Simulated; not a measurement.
K-Rb mixtures, a scan of ordered alloys across composition

Program: the program's Python interface.

Notebook, run cell by cell (the value of a cell's last expression is shown):

**Cell 1**
```python
from collections import Counter
import warnings

import dft as az
import numpy as np
```

**Cell 2**
```python
SCF_TOL = 1e-07
XC = "pbe"
CUTOFF = 420
K_SPACING = 0.3
SMEARING = "gaussian"
SMEARING_WIDTH = 0.05


def bcc(a_site, a):
    return (
        az.Lattice.bcc(a)
        .space_group(229)
        .atom(a_site, [0, 0, 0])
        .primitive()
    )
```

**Cell 3**
```python
A_FIRST, A_LAST = 5.22, 5.6
```

**Cell 4**
```python
def ground_state(name, crystal):
    calc = crystal.calculation()
    calc = calc.scf(tolerance=SCF_TOL)
    calc = calc.functional(XC).basis(CUTOFF)
    calc = calc.kpoints(spacing=K_SPACING)
    calc = calc.occupations(SMEARING, width=SMEARING_WIDTH)
    calc = calc.band_table()
    calc = calc.relax(force_tolerance=0.03, fix_cell=["shape"])
    return calc.run(threads=1)
```

**Cell 5**
```python
def volume_per_atom(outcome):
    return abs(np.linalg.det(outcome.lattice.cell_ang)) / len(outcome.lattice.sites)
```

**Cell 6**
```python
def counts(outcome):
    return Counter(site.symbol for site in outcome.lattice.sites)
```

**Cell 7**
```python
warnings.simplefilter("ignore", az.DeckWarning)
```

**Cell 8**
```python
# swap the mixed sites of the conventional cell one by one
phases = {}
for k in range(2 + 1):
    a = A_FIRST + (A_LAST - A_FIRST) * k / 2
    cell = bcc("K", a).conventional().resolved()
    sites = [site.position for site in cell.sites if site.symbol == "K"]
    for position in sites[:k]:
        cell = cell.substitution("Rb", at=position, replaces="K")
    phases[f"K{2 - k}Rb{k}"] = cell.resolved()
```

**Cell 9**
```python
done = {name: ground_state(name, crystal) for name, crystal in phases.items()}
```

**Cell 10**
```python
# mixing quantities against the straight line between the end members, both on this lattice
x = {name: counts(o)["Rb"] / (counts(o)["K"] + counts(o)["Rb"]) for name, o in done.items()}
first, last = min(x, key=x.get), max(x, key=x.get)
energy = {name: o.report["energy_sigma0_ev"] / len(o.lattice.sites) for name, o in done.items()}
volume = {name: volume_per_atom(o) for name, o in done.items()}
rows = []
for name in sorted(done, key=x.get):
    line = lambda table: (1 - x[name]) * table[first] + x[name] * table[last]
    rows.append((name, x[name], 1000 * (energy[name] - line(energy)), volume[name], 100 * (volume[name] / line(volume) - 1)))
print("| cell | x(Rb) | E_mix (meV/atom) | V (A^3/atom) | excess V (%) |")
print("| --- | --- | --- | --- | --- |")
for row in rows:
    print(f"| {row[0]} | {row[1]:.3f} | {row[2]:+.1f} | {row[3]:.3f} | {row[4]:+.2f} |")
```
Output:
```text
| cell | x(Rb) | E_mix (meV/atom) | V (A^3/atom) | excess V (%) |
| --- | --- | --- | --- | --- |
| K2Rb0 | 0.000 | +0.0 | 73.766 | +0.00 |
| K1Rb1 | 0.500 | +5.8 | 82.592 | +0.00 |
| K0Rb2 | 1.000 | +0.0 | 91.411 | +0.00 |
```

Mixing energies: +6 meV an atom at x(Rb) = 0.50 (volume +0.0 % off the straight line). Values this small can change sign on a finer mesh.

What to keep in mind:
- The program warned that this SCF threshold is loose for forces or stresses.
- Atoms and volume are relaxed with the cell's shape held, which in cells of lower than cubic symmetry can hide stresses and shift volumes.
- These are small ordered cells, with both end members on the same lattice, which need not be their own; they aren't random solutions. Differences under about 40 meV an atom lie within the error of mesh and functional.
- The cells are prototypes set up for this calculation and needn't exist.
- The script silences the warnings on its input, which a real study should read.
- Timing: 20 s on 1 thread of Arm Neoverse V1 (shared host), peak memory 0.42 GiB.

(Lines on the test bed's own set-up are left out of the output.)
